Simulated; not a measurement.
# ScPt3: the cost of one run

Program: an electronic-structure code. Level of theory: DFT PBE, scalar-relativistic, plane waves, PAW. These are calculated values, not measurements.

## Step 1: The starting structure

It takes space group Pm-3m (No. 221, cubic). Conventional cell: a = 3.954 Å, b = 3.954 Å, c = 3.954 Å, α = 90.00°, β = 90.00°, γ = 90.00°. Sc (site symmetry m-3m) is surrounded by 12 Pt at 2.80 Å. Around Pt (site symmetry 4/mmm) lie 4 Sc at 2.80 Å and 8 Pt at 2.80 Å.

Structure file:

```xyz
4
Lattice="3.9540 0.0000 0.0000 0.0000 3.9540 0.0000 0.0000 0.0000 3.9540" Properties=species:S:1:pos:R:3 pbc="T T T"
Sc    0.0000    0.0000    0.0000
Pt    0.0000    1.9770    1.9770
Pt    1.9770    1.9770    0.0000
Pt    1.9770    0.0000    1.9770
```

(A quick probe on a coarse mesh, which set the mesh and smearing, is not shown.)

## Step 3: Coarse relaxation

The input, input.yaml:

```yaml
crystal:
  lattice:
    - [3.9539979817, 0.0, 0.0]
    - [0.0, 3.9539979817, 0.0]
    - [0.0, 0.0, 3.9539979817]
  atoms:
    - { symbol: Sc, position: [0.0, 0.0, 0.0] }
    - { symbol: Pt, position: [0.0, 0.5, 0.5] }
    - { symbol: Pt, position: [0.5, 0.5, 0.0] }
    - { symbol: Pt, position: [0.5, 0.0, 0.5] }
basis:
  ecutwfc: 420
kpoints:
  mp_grid: { grid: [6, 6, 6] }
hamiltonian:
  xc: pbe
scf:
  occupations: { method: gaussian, width: 0.1 }
output:
  forces: true
  stress: true
  eigenvalues: true
relax:
  adjacent_minimum: "off"
  f_tol: 0.05
  max_steps: 80
  cell: { stress_tol: 0.5 }
```

Run with:

```bash
dft run input.yaml --threads 4 --pin off --max-ram 10240MiB --backend cpu --events-out ev --progress --plain --runs-dir out
```

Q: Estimate wall time and peak memory on 4 threads of Arm Neoverse V1, shared host.

About 4.4 s, with a peak of 0.4 GiB.
